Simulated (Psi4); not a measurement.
# CHFNSi (SMILES N#C[SiH]F) at USCAN/def2-TZVP (sweep point 5)

What is the vertical ionisation energy of CHFNSi at USCAN/def2-TZVP (sweep point 5)? 

The calculation is run with Psi4 1.11.

4 further runs of the same task are left out: 4 set aside as unsound or not needed.

**1. The structure to begin with**

The species is CHFNSi (5 atoms), meant as a doublet with charge 0. As SMILES, `N#C[SiH]F`. The coordinates come from a PBE0-D4/def2-TZVP relaxation.

Bond lengths: N1–C2 1.154 Å, C2–Si3 1.837 Å, Si3–F4 1.591 Å, Si3–H5 1.482 Å. Angles: N1–C2–Si3 173.9°, C2–Si3–F4 108.1°, C2–Si3–H5 109.3°, F4–Si3–H5 109.8°.

**2. The energy at USCAN/def2-TZVP (sweep point 5)**

input.dat reads:

```
memory 1600 mb

molecule {
  0 2
  N      1.347400    -1.164000     1.391300
  C      0.713800    -0.590000     0.616200
  Si    -0.146100     0.297600    -0.743500
  F     -1.590300    -0.347100    -0.917700
  H     -0.274900     1.730000    -0.387600
  symmetry c1
}

set basis def2-TZVP
set reference uks
set puream true
set scf_type pk
set dft_radial_points 75
set dft_spherical_points 302
set maxiter 150

energy_value, wavefunction = energy('scan', return_wfn=True)
```

Run with:

```
$ psi4 -i input.dat -o output.dat -n 1
```

output.dat:

```text
[...]
  Running in c1 symmetry.
[...]
  Nuclear repulsion =  130.764801251187777
[...]
  Multiplicity = 2
[...]
  Nalpha       = 19
  Nbeta        = 18
[...]
    Number of basis functions: 136
[...]
   @UKS iter   1:  -482.51898427201957   -3.70368e-01   5.97815e-03 ADIIS/DIIS
[...]
   @UKS iter  12:  -482.82728963915429   -7.56837e-08   5.25707e-07 DIIS
[...]
   @S^2 Observed:                7.547735388E-01
[...]
    Orbital Energies [Eh]
    ---------------------
    Alpha Occupied:
       1A    -65.906585     2A    -24.529915     3A    -14.176490
       4A    -10.068152     5A     -5.292019     6A     -3.633025
       7A     -3.631419     8A     -3.629936     9A     -1.190128
      10A     -0.896132    11A     -0.591573    12A     -0.492692
      13A     -0.450993    14A     -0.440017    15A     -0.397161
      16A     -0.356277    17A     -0.345811    18A     -0.342835
      19A     -0.243663
    Alpha Virtual:
      20A     -0.087729    21A     -0.053139    22A      0.011591
      23A      0.028146    24A      0.058396    25A      0.106085
[...]
  @UKS Final Energy:  -482.82728963915429
   => Energetics <=
    Nuclear Repulsion Energy =            130.7648012511877766
    One-Electron Energy =                -926.0086051179628157
    Two-Electron Energy =                 356.4552664316664732
    DFT Exchange-Correlation Energy =     -44.0387522040457782
    Empirical Dispersion Energy =           0.0000000000000000
    VV10 Nonlocal Energy =                  0.0000000000000000
    Total Energy =                       -482.8272896391542872
[...]
 Multipole Moments:
 ------------------------------------------------------------------------------------
     Multipole            Electronic (a.u.)      Nuclear  (a.u.)        Total (a.u.)
 ------------------------------------------------------------------------------------
 L = 1.  Multiply by 2.5417464519 to convert [e a0] to [Debye]
 Dipole X            :         -1.4929889            1.2366637           -0.2563252
 Dipole Y            :         -1.1654192            1.9626300            0.7972107
 Dipole Z            :         -1.2924933            0.4841691           -0.8083242
 Magnitude           :                                                    1.1638881
[...]
```

Run time: 28 s. Hardware: 1 thread of Intel Xeon Platinum 8375C at 2.90GHz (Ice Lake), shared host; peak memory 0.97 GiB.

**3. The singlet cation, same level**

input.in reads:

```
memory 1600 MB

molecule system {
  1 1
  N      1.347400    -1.164000     1.391300
  C      0.713800    -0.590000     0.616200
  Si    -0.146100     0.297600    -0.743500
  F     -1.590300    -0.347100    -0.917700
  H     -0.274900     1.730000    -0.387600
  units angstrom
  symmetry c1
}

set globals {
  basis def2-TZVP
  puream true
  scf_type pk
  dft_radial_points 75
  dft_spherical_points 302
}

e_tot, wfn = energy("scan", return_wfn=True)
print_variables()
```

Run with:

```
$ psi4 -i input.in -o input.out -n 1
```

input.out:

```text
[...]
  Running in c1 symmetry.
[...]
  Nuclear repulsion =  130.764801251187777
[...]
  Multiplicity = 1
[...]
  Nalpha       = 18
  Nbeta        = 18
[...]
    Number of basis functions: 136
[...]
   @RKS iter   1:  -482.23094962687162   -8.23336e-02   5.26280e-03 DIIS/ADIIS
[...]
   @RKS iter  10:  -482.46430558352790   -6.72630e-08   6.01669e-07 DIIS
[...]
    Orbital Energies [Eh]
    ---------------------
    Doubly Occupied:
       1A    -66.226660     2A    -24.787565     3A    -14.419976
       4A    -10.306396     5A     -5.604352     6A     -3.948945
       7A     -3.942039     8A     -3.938769     9A     -1.437989
      10A     -1.127083    11A     -0.842055    12A     -0.736851
      13A     -0.697398    14A     -0.681522    15A     -0.641085
      16A     -0.580023    17A     -0.569914    18A     -0.562688
[...]
  @RKS Final Energy:  -482.46430558352790
   => Energetics <=
    Nuclear Repulsion Energy =            130.7648012511877766
    One-Electron Energy =                -916.3076474773104110
    Two-Electron Energy =                 346.7608099623070075
    DFT Exchange-Correlation Energy =     -43.6822693197122760
    Empirical Dispersion Energy =           0.0000000000000000
    VV10 Nonlocal Energy =                  0.0000000000000000
    Total Energy =                       -482.4643055835279029
[...]
 Multipole Moments:
 ------------------------------------------------------------------------------------
     Multipole            Electronic (a.u.)      Nuclear  (a.u.)        Total (a.u.)
 ------------------------------------------------------------------------------------
 L = 1.  Multiply by 2.5417464519 to convert [e a0] to [Debye]
 Dipole X            :         -0.9113306            1.2366637            0.3253331
 Dipole Y            :         -0.5866531            1.9626300            1.3759769
 Dipole Z            :         -1.9356187            0.4841691           -1.4514496
 Magnitude           :                                                    2.0262922
[...]
```

Wall time 18 s (1 thread of Intel Xeon Platinum 8375C at 2.90GHz (Ice Lake), shared host); peak memory 0.97 GiB.

**4. What came out**

Level: USCAN/def2-TZVP (sweep point 5).

| quantity | value |
| --- | --- |
| doublet CHFNSi: total energy | -482.82729 Eh |
| doublet CHFNSi: dipole moment | 2.96 D |
| doublet CHFNSi: HOMO energy (highest over α and β) | -6.63 eV |
| doublet CHFNSi: LUMO energy (lowest over α and β) | -4.10 eV |
| doublet CHFNSi: ⟨S²⟩ | 0.755 |
| singlet cation: total energy | -482.46431 Eh |
| singlet cation: HOMO energy | -15.31 eV |
| singlet cation: LUMO energy | -12.75 eV |
| singlet cation: HOMO–LUMO gap | 2.56 eV |
| vertical ionisation energy (to the singlet cation) | 9.877 eV |

In words: The vertical ionisation energy comes to 9.88 eV (953 kJ/mol). Only the singlet of the ionised species was computed; a triplet could lie lower.
